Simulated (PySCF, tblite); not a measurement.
# C2H4ClF: metal-cation adducts, NMR shifts, part 3 of 4

tblite 0.8.0 and PySCF 2.14.0. Atoms count from 0. Earlier steps stand in the parts before.

### Step 21. Single point (C₂H₄ClFLi+): wB97X-D3(BJ)/def2-TZVP

Geometry: PBE0-D3(BJ)/def2-SVP.

The job: settings as JSON, then the geometry in Å.

```
{"job": {"kind": "sp", "xc": "wB97X", "basis": "def2-TZVP", "d3": "d3bj", "grid": 2}, "charge": 1, "multiplicity": 1}
F     -1.411727    -1.224753     0.184022
C     -0.795747     0.085704     0.050422
C      0.689489    -0.092481    -0.092568
Cl     1.368716     1.536320    -0.238588
H     -1.256839     0.538146    -0.836416
H     -1.071629     0.633286     0.960213
H      0.945260    -0.665603    -0.994571
H      1.126402    -0.580553     0.789662
Li    -2.363064    -2.656230     0.336695
```

What it wrote:

```text
coarse grid: 8440 points
cycle   1  E = -646.0658782825  dE =  5.643e-01  |g| = 6.028e-01  |ddm| = 1.969e+00
cycle   2  E = -646.0790906959  dE = -1.321e-02  |g| = 6.375e-01  |ddm| = 6.651e-01
cycle   3  E = -646.1455541278  dE = -6.646e-02  |g| = 5.158e-02  |ddm| = 2.809e-01
cycle   4  E = -646.1460458376  dE = -4.917e-04  |g| = 2.927e-02  |ddm| = 5.705e-02
cycle   5  E = -646.1462129044  dE = -1.671e-04  |g| = 5.502e-03  |ddm| = 2.115e-02
cycle   6  E = -646.1462223700  dE = -9.466e-06  |g| = 1.506e-03  |ddm| = 7.621e-03
final grid: 78104 points
cycle   7  E = -646.1332242257  dE = -3.231e-04  |g| = 1.229e-02  |ddm| = 2.993e-02
cycle   8  E = -646.1332268676  dE = -2.642e-06  |g| = 1.121e-02  |ddm| = 8.592e-03
cycle   9  E = -646.1332421696  dE = -1.530e-05  |g| = 1.332e-03  |ddm| = 4.364e-03
cycle  10  E = -646.1332424321  dE = -2.625e-07  |g| = 3.382e-04  |ddm| = 8.088e-04
cycle  11  E = -646.1332424556  dE = -2.352e-08  |g| = 6.043e-05  |ddm| = 3.196e-04
cycle  12  E = -646.1332424570  dE = -1.440e-09  |g| = 2.043e-05  |ddm| = 9.721e-05
converged SCF energy = -646.1332424570
```

It took 6.1 s on 1 thread of Arm Neoverse V1, shared host; peak memory 0.69 GiB.

### Step 22. Relaxing the molecule with GFN2-xTB

This step treats C₂H₄ClFLi+, `FCCCl.[Li+]`.

The job: settings as JSON, then the geometry in Å.

```
{"job": {"kind": "relax", "xc": "GFN2-xTB", "basis": "xTB"}, "charge": 1, "multiplicity": 1}
F     -1.480100    -0.994400     0.246000
C     -0.768900     0.160100     0.049800
C      0.714800    -0.238400    -0.068500
Cl     1.678500     1.248900    -0.319200
H     -1.112200     0.672900    -0.819300
H     -0.907300     0.813800     0.933200
H      0.845500    -0.878500    -0.953000
H      1.065200    -0.742400     0.832400
Li     3.193100     3.050900    -0.797900
```

What it wrote:

```text
step      E/eV     max force
  0    -421.16192    1.531
  1    -421.19764    0.657
  2    -421.21120    0.642
  3    -421.27301    0.811
  4    -421.28903    0.539
  5    -421.30807    0.362
  6    -421.31620    0.362
  7    -421.32561    0.265
  8    -421.32812    0.149
  9    -421.32968    0.092
 10    -421.33016    0.052
 11    -421.33042    0.047
 12    -421.33058    0.044
 13    -421.33073    0.042
 14    -421.33082    0.027
 15    -421.33087    0.016
 16    -421.33090    0.016
 17    -421.33093    0.016
 18    -421.33095    0.016
 19    -421.33097    0.013
 20    -421.33098    0.014
 21    -421.33101    0.019
 22    -421.33103    0.016
 23    -421.33104    0.007
```

The steps of the relaxation:

```
step  energy from step 0 (eV)  largest force (eV/Å)
   0                   0.0000                1.5312
   1                  -0.0357                0.6573
   2                  -0.0493                0.6420
   3                  -0.1111                0.8110
   4                  -0.1271                0.5395
   5                  -0.1461                0.3622
   6                  -0.1543                0.3620
   7                  -0.1637                0.2650
   8                  -0.1662                0.1487
   9                  -0.1678                0.0922
  10                  -0.1682                0.0524
  11                  -0.1685                0.0471
  12                  -0.1687                0.0442
  13                  -0.1688                0.0425
  14                  -0.1689                0.0266
  15                  -0.1689                0.0161
  16                  -0.1690                0.0156
  17                  -0.1690                0.0158
  18                  -0.1690                0.0158
  19                  -0.1690                0.0134
  20                  -0.1691                0.0141
  21                  -0.1691                0.0190
  22                  -0.1691                0.0158
  23                  -0.1691                0.0071
```

Close pairs (by a distance rule), those that changed most:

```
   bond  before (Å)  after (Å)  change (Å)
Cl3–Li8       2.402      2.109      -0.293
  C1–H4       1.066      1.096      +0.030
 C2–Cl3       1.790      1.762      -0.028
  C1–C2       1.541      1.528      -0.013
  C1–H5       1.108      1.096      -0.012
  F0–C1       1.370      1.360      -0.010
  C2–H6       1.100      1.091      -0.008
  C2–H7       1.090      1.091      +0.001
```

The next job starts from the end point, and lists it.

### Step 23. Infrared spectrum with GFN2-xTB

The job: settings as JSON, then the geometry in Å.

```
{"job": {"kind": "ir", "xc": "GFN2-xTB", "basis": "xTB"}, "charge": 1, "multiplicity": 1}
F     -1.437023    -0.965283     0.235380
C     -0.737501     0.188230     0.061626
C      0.734356    -0.193164    -0.086668
Cl     1.712533     1.252096    -0.331652
H     -1.126682     0.675440    -0.839825
H     -0.911505     0.813503     0.944809
H      0.875875    -0.841555    -0.952942
H      1.095249    -0.688024     0.816656
Li     3.023421     2.851636    -0.744004
```

What it wrote:

```text
mode    cm-1     km/mol
  1      25.5     40.62
  2      28.2     45.14
  3      82.9     23.67
  4     230.0     11.97
  5     342.3     66.07
  6     465.1     74.04
  7     757.4      5.89
  8     791.9      4.56
  9    1023.0      1.44
 10    1042.2     13.42
 11    1068.9     65.48
 12    1148.4      5.53
 13    1218.3      1.11
 14    1227.8      0.14
 15    1308.7      0.15
 16    1408.5     12.42
 17    1437.0      0.74
 18    2939.1      8.65
 19    2941.3     16.37
 20    2983.0      0.18
 21    2990.4      0.74
ZPE 152.285  H(298)-E 172.739  G(298)-E 70.920 kJ/mol  S 341.50 J/(mol K)
```

The strongest bands and the atoms that carry them (share of the mass-weighted mode):

```
cm⁻¹  km/mol                                 atoms
  26    40.6           Li8 60 %, Cl3 23 %, F0 11 %
  28    45.1                    Li8 61 %, Cl3 24 %
  83    23.7   C2 23 %, F0 20 %, C1 19 %, Cl3 16 %
 342    66.1  F0 44 %, Li8 26 %, Cl3 14 %, C1 12 %
 465    74.0                    Li8 64 %, Cl3 21 %
1042    13.4                      C1 43 %, C2 40 %
1069    65.5                      C1 51 %, F0 39 %
2941    16.4                      H5 78 %, H4 16 %
```

### Step 24. Relaxing the molecule at PBE0-D3(BJ)/def2-SVP

This step treats C₂H₄ClFLi+, `FCCCl.[Li+]`.

The job, as its differences from that of step 23:

```diff
@@ -1,2 +1,2 @@
-{"job": {"kind": "ir", "xc": "GFN2-xTB", "basis": "xTB"}, "charge": 1, "multiplicity": 1}
+{"job": {"xc": "PBE0", "basis": "def2-SVP", "d3": "d3bj", "grid": 1, "kind": "geom"}, "charge": 1, "multiplicity": 1}
 F     -1.437023    -0.965283     0.235380
```

What it wrote:

```text
step   0  E = -645.31917662  max force = 0.023806
step   1  E = -645.32335509  max force = 0.002639
step   2  E = -645.32570752  max force = 0.008861
step   3  E = -645.32646958  max force = 0.004452
step   4  E = -645.32845529  max force = 0.010318
step   5  E = -645.32946596  max force = 0.008264
step   6  E = -645.33049980  max force = 0.002313
step   7  E = -645.33084006  max force = 0.003168
step   8  E = -645.33103257  max force = 0.001197
step   9  E = -645.33104958  max force = 0.000614
step  10  E = -645.33105487  max force = 0.002213
step  11  E = -645.33106441  max force = 0.003060
step  12  E = -645.33109445  max force = 0.002396
step  13  E = -645.33112075  max force = 0.001423
step  14  E = -645.33113410  max force = 0.000607
step  15  E = -645.33113787  max force = 0.000295
optimisation converged
```

Wall time 40 s (1 thread of Arm Neoverse V1, shared host).

Relaxation path:

```
step  energy from step 0 (eV)  largest force component (eV/Å)
   0                   0.0000                          1.2242
   1                  -0.1137                          0.1357
   2                  -0.1777                          0.4557
   3                  -0.1985                          0.2289
   4                  -0.2525                          0.5306
   5                  -0.2800                          0.4250
   6                  -0.3081                          0.1189
   7                  -0.3174                          0.1629
   8                  -0.3226                          0.0616
   9                  -0.3231                          0.0316
  10                  -0.3232                          0.1138
  11                  -0.3235                          0.1574
  12                  -0.3243                          0.1232
  13                  -0.3250                          0.0732
  14                  -0.3254                          0.0312
  15                  -0.3255                          0.0152
```

Distances of close pairs at the start and the end, largest changes first:

```
   bond  before (Å)  after (Å)  change (Å)
Cl3–Li8       2.109      2.277      +0.169
 C2–Cl3       1.762      1.826      +0.064
  C1–C2       1.528      1.518      -0.010
  C1–H4       1.096      1.102      +0.006
  C1–H5       1.096      1.102      +0.006
  C2–H6       1.091      1.097      +0.006
  C2–H7       1.091      1.097      +0.006
  F0–C1       1.360      1.359      -0.002
```

The final coordinates are the input of the step that follows.

```
                         at the end point                 value
  point group (found at 0.08 Å tolerance)                    C1
rotational constants (GHz, main isotopes)  17.270, 1.765, 1.678
```

### Step 25. Harmonic vibrations (C2H4ClFLi+): PBE0-D3(BJ)/def2-SVP

The job: settings as JSON, then the geometry in Å.

```
{"job": {"xc": "PBE0", "basis": "def2-SVP", "d3": "d3bj", "grid": 2, "kind": "hessian"}, "charge": 1, "multiplicity": 1}
F     -1.266567    -1.132511    -0.044440
C     -0.802633     0.143657    -0.002432
C      0.710703     0.029134     0.032136
Cl     1.434266     1.704604     0.096659
H     -1.136064     0.695888    -0.896368
H     -1.179700     0.653653     0.898901
H      1.097708    -0.467266    -0.866625
H      1.064424    -0.481652     0.936399
Li     3.373574     2.018488    -1.055445
```

What it wrote:

```text
coarse grid: 8440 points
cycle   1  E = -645.2222708733  dE =  4.958e-01  |g| = 4.635e-01  |ddm| = 2.750e+00
cycle   2  E = -645.1876837143  dE =  3.459e-02  |g| = 6.650e-01  |ddm| = 9.882e-01
cycle   3  E = -645.2627515965  dE = -7.507e-02  |g| = 3.812e-02  |ddm| = 5.771e-01
cycle   4  E = -645.2630207697  dE = -2.692e-04  |g| = 9.788e-03  |ddm| = 4.499e-02
cycle   5  E = -645.2630438023  dE = -2.303e-05  |g| = 3.140e-03  |ddm| = 1.613e-02
cycle   6  E = -645.2630460660  dE = -2.264e-06  |g| = 1.006e-03  |ddm| = 4.150e-03
final grid: 78104 points
cycle   7  E = -645.3310172600  dE = -2.247e-05  |g| = 5.308e-03  |ddm| = 1.674e-02
cycle   8  E = -645.3310132514  dE =  4.009e-06  |g| = 7.050e-03  |ddm| = 9.385e-03
cycle   9  E = -645.3310236335  dE = -1.038e-05  |g| = 5.970e-04  |ddm| = 5.335e-03
cycle  10  E = -645.3310237014  dE = -6.789e-08  |g| = 1.179e-04  |ddm| = 6.670e-04
cycle  11  E = -645.3310237040  dE = -2.607e-09  |g| = 2.661e-05  |ddm| = 1.327e-04
cycle  12  E = -645.3310237042  dE = -1.633e-10  |g| = 9.623e-06  |ddm| = 4.448e-05
cycle  13  E = -645.3310237042  dE = -2.660e-11  |g| = 2.459e-06  |ddm| = 1.191e-05
converged SCF energy = -645.3310237042

mode    cm-1
  1       7.7
  2      92.0
  3     131.0
  4     233.5
  5     355.6
  6     411.2
  7     711.6
  8     795.5
  9    1048.7
 10    1083.1
 11    1155.9
 12    1214.8
 13    1268.8
 14    1292.0
 15    1423.6
 16    1464.0
 17    1505.3
 18    3080.6
 19    3133.1
 20    3149.5
 21    3224.7
ZPE 160.193  H(298)-E 180.190  G(298)-E 78.068 kJ/mol  S 342.52 J/(mol K)
```

It took 87 s on 1 thread of Arm Neoverse V1, shared host; peak memory 1.3 GiB.

Zero-point energy 160.19 kJ/mol (xTB gave 152.28).

### Step 26. Single point (C₂H₄ClFLi+): wB97X-D3(BJ)/def2-TZVP

Geometry: PBE0-D3(BJ)/def2-SVP.

The job, as its differences from that of step 25:

```diff
@@ -1,2 +1,2 @@
-{"job": {"xc": "PBE0", "basis": "def2-SVP", "d3": "d3bj", "grid": 2, "kind": "hessian"}, "charge": 1, "multiplicity": 1}
+{"job": {"kind": "sp", "xc": "wB97X", "basis": "def2-TZVP", "d3": "d3bj", "grid": 2}, "charge": 1, "multiplicity": 1}
 F     -1.266567    -1.132511    -0.044440
```

What it wrote:

```text
coarse grid: 8440 points
cycle   1  E = -646.0560485787  dE =  6.235e-01  |g| = 5.848e-01  |ddm| = 1.987e+00
cycle   2  E = -646.0650818748  dE = -9.033e-03  |g| = 6.389e-01  |ddm| = 6.615e-01
cycle   3  E = -646.1289737198  dE = -6.389e-02  |g| = 5.120e-02  |ddm| = 2.918e-01
cycle   4  E = -646.1294574164  dE = -4.837e-04  |g| = 2.256e-02  |ddm| = 5.121e-02
cycle   5  E = -646.1295759284  dE = -1.185e-04  |g| = 6.230e-03  |ddm| = 2.217e-02
cycle   6  E = -646.1295860509  dE = -1.012e-05  |g| = 1.217e-03  |ddm| = 6.761e-03
cycle   7  E = -646.1295868077  dE = -7.568e-07  |g| = 4.279e-04  |ddm| = 2.156e-03
final grid: 78104 points
cycle   8  E = -646.1248668902  dE = -6.102e-05  |g| = 5.717e-03  |ddm| = 2.229e-02
cycle   9  E = -646.1248683694  dE = -1.479e-06  |g| = 4.091e-03  |ddm| = 4.345e-03
cycle  10  E = -646.1248703097  dE = -1.940e-06  |g| = 9.010e-04  |ddm| = 2.129e-03
cycle  11  E = -646.1248704174  dE = -1.077e-07  |g| = 1.682e-04  |ddm| = 4.609e-04
cycle  12  E = -646.1248704247  dE = -7.297e-09  |g| = 4.589e-05  |ddm| = 1.666e-04
converged SCF energy = -646.1248704247
```

It took 5.6 s on 1 thread of Arm Neoverse V1, shared host; peak memory 0.69 GiB.

### Step 27. Metal-cation adducts: wB97X-D3(BJ)/def2-TZVP

This step combines the energies above: geometries from PBE0-D3(BJ)/def2-SVP, zero-point and thermal terms from PBE0-D3(BJ)/def2-SVP.

The job: settings as JSON, then the geometry in Å.

```
{"job": {"kind": "mc", "partners": ["Ca2+", "K+", "Li+"], "geom": {"xc": "PBE0", "basis": "def2-SVP", "d3": "d3bj", "grid": 1}, "hess": 1, "level": {"xc": "wB97X", "basis": "def2-TZVP", "d3": "d3bj"}}, "charge": 0, "multiplicity": 1}
F     -1.496298    -0.988281     0.251272
C     -0.758143     0.151412     0.072848
C      0.697378    -0.230818    -0.071721
Cl     1.680993     1.234312    -0.298617
H     -1.108973     0.676732    -0.830676
H     -0.896264     0.815505     0.942024
H      0.845105    -0.884321    -0.942008
H      1.053732    -0.751388     0.827329
```

Output (the driver's rows laid out field by field):

```text
metal-cation adducts, wB97X-D3(BJ)/def2-TZVP // PBE0-D3(BJ)/def2-SVP

row 1
  formula                 C2H4ClFK
  charge                  1
  multiplicity            1
  smiles                  FCCCl.[K+]
  kept                    yes
  pieces                  1
  point_group             C1
  partner                 K+
  start_atom              3
  bound_to                3 Cl 3.066
  nearest                 3 Cl 3.066
  parent_bonds_kept       yes
  electronic              46.55
  enthalpy                45.24
  free_energy             19.29

row 2
  formula                 C2H4ClFK
  charge                  1
  multiplicity            1
  smiles                  FCCCl.[K+]
  kept                    yes
  pieces                  1
  point_group             C1
  partner                 K+
  start_atom              0
  bound_to                0 F 2.485
  nearest                 0 F 2.485
  parent_bonds_kept       yes
  faults                  geometry_not_converged
  electronic              57.72
  enthalpy                56.63
  free_energy             27.9

row 3
  formula                 C2H4ClFLi
  charge                  1
  multiplicity            1
  smiles                  FCCCl.[Li+]
  kept                    yes
  pieces                  1
  point_group             Cs
  partner                 Li+
  start_atom              0
  bound_to                0 F 1.726
  nearest                 0 F 1.726
  parent_bonds_kept       yes
  electronic              115.41
  enthalpy                113.66
  free_energy             84.88
  partner_charge          0.949

row 4
  formula                 C2H4ClFLi
  charge                  1
  multiplicity            1
  smiles                  FCCCl.[Li+]
  kept                    yes
  pieces                  1
  point_group             C1
  partner                 Li+
  start_atom              3
  bound_to                3 Cl 2.277
  nearest                 3 Cl 2.277
  parent_bonds_kept       yes
  electronic              93.42
  enthalpy                91.61
  free_energy             66.04
  partner_charge          0.912
```

Wall time 14 min (1 thread of Arm Neoverse V1, shared host); peak memory 0.69 GiB.

Some single points behind these values are not shown above.

Energy given off on binding (kJ/mol, gas phase, 298 K for the thermal columns):

| partner | nearest atom | electronic | enthalpy | free energy |
| --- | --- | --- | --- | --- |
| K+ at Cl3 | Cl3, 3.07 Å | 46.5 | 45.2 | 19.3 |
| K+ at F0 | F0, 2.48 Å | 57.7 | 56.6 | 27.9 |
| Li+ at F0 | F0, 1.73 Å | 115.4 | 113.7 | 84.9 |
| Li+ at Cl3 | Cl3, 2.28 Å | 93.4 | 91.6 | 66.0 |

The driver flags rows whose values are rough: a geometry that did not converge (K+).

### Step 28. NMR shifts: GIAO PBE0/pcSseg-1

The job: settings as JSON, then the geometry in Å.

```
{"job": {"kind": "nmr", "xc": "PBE0", "basis": "pcSseg-1", "pop": false}, "charge": 0, "multiplicity": 1}
F     -1.496298    -0.988281     0.251272
C     -0.758143     0.151412     0.072848
C      0.697378    -0.230818    -0.071721
Cl     1.680993     1.234312    -0.298617
H     -1.108973     0.676732    -0.830676
H     -0.896264     0.815505     0.942024
H      0.845105    -0.884321    -0.942008
H      1.053732    -0.751388     0.827329
```

With the program's defaults for keys left out, this is: GIAO PBE0/pcSseg-1 NMR shielding, non-relativistic, gas phase.

What it wrote:

```text
coarse grid: 7368 points
cycle   1  E = -638.2137657636  dE =  2.856e-01  |g| = 4.348e-01  |ddm| = 2.300e+00
cycle   2  E = -638.1907847665  dE =  2.298e-02  |g| = 6.027e-01  |ddm| = 6.786e-01
cycle   3  E = -638.2458646730  dE = -5.508e-02  |g| = 4.323e-02  |ddm| = 3.879e-01
cycle   4  E = -638.2462204444  dE = -3.558e-04  |g| = 1.346e-02  |ddm| = 4.850e-02
cycle   5  E = -638.2462566602  dE = -3.622e-05  |g| = 1.980e-03  |ddm| = 1.482e-02
cycle   6  E = -638.2462573107  dE = -6.505e-07  |g| = 4.415e-04  |ddm| = 1.983e-03
final grid: 67256 points
cycle   7  E = -638.2759865858  dE = -2.436e-05  |g| = 6.414e-03  |ddm| = 1.413e-02
cycle   8  E = -638.2759810762  dE =  5.510e-06  |g| = 8.262e-03  |ddm| = 9.283e-03
cycle   9  E = -638.2759949054  dE = -1.383e-05  |g| = 9.469e-04  |ddm| = 5.330e-03
cycle  10  E = -638.2759950312  dE = -1.258e-07  |g| = 1.628e-04  |ddm| = 8.304e-04
cycle  11  E = -638.2759950353  dE = -4.081e-09  |g| = 4.353e-05  |ddm| = 1.298e-04
cycle  12  E = -638.2759950357  dE = -3.738e-10  |g| = 1.374e-05  |ddm| = 5.530e-05
converged SCF energy = -638.2759950357

GIAO shielding tensors (ppm)
atom      isotropic    diamagn.    paramagn.     s11        s22        s33       span
  0 F      409.813     470.984     -61.172    387.078    388.506    453.854     66.777
  1 C      101.702     241.540    -139.839     64.630     78.005    162.470     97.840
  2 C      139.782     247.573    -107.790    115.156    133.089    171.100     55.944
  3 Cl     910.985    1145.865    -234.881    797.391    840.272   1095.292    297.901
  4 H       26.954      27.916      -0.962     22.842     28.637     29.383      6.541
  5 H       26.956      27.923      -0.967     22.833     28.646     29.390      6.557
  6 H       27.840      28.577      -0.737     22.708     27.106     33.708     11.000
  7 H       27.845      28.589      -0.744     22.716     27.117     33.701     10.985
```

It took 4 s on 1 thread of Arm Neoverse V1, shared host.

Shifts follow as δ = σ(reference) − σ, with reference shieldings (ppm) from runs at the same level and on the same kind of geometry: ¹H TMS 31.27, ¹³C TMS 184.4, ¹⁹F CFCl3 177.2, ³⁵Cl HCl 943. The references are single molecules in the gas phase, so shifts against H2O, NH3, PH3, H3PO4 or CFCl3 are not on the usual liquid scales and can be off by tens of ppm. Atoms listed in one row are averaged.

```csv
atoms,environment,σ (ppm),δ (ppm),δ scaled to CDCl3
C1,sp3 CH2 bonded to F,101.7,82.7,79.8
C2,sp3 CH2 bonded to Cl,139.8,44.6,42.8
"H4, H5",hydrogen on an sp3 CH2 bonded to F,26.96,4.31,4.30
"H6, H7",hydrogen on an sp3 CH2 bonded to Cl,27.84,3.42,3.46
F0,fluorine on an sp3 carbon,409.8,-232.6,–
Cl3,chlorine bonded to C,911,32,–
```

The scaled column applies a straight-line fit of computed shieldings to shifts measured in CDCl3, with any fitted terms for Cl, Br or S neighbours, and one for carbons that bear F (root-mean-square error 0.21 ppm for H, 2.0 ppm for C).

(Continued in part 4 of 4.)
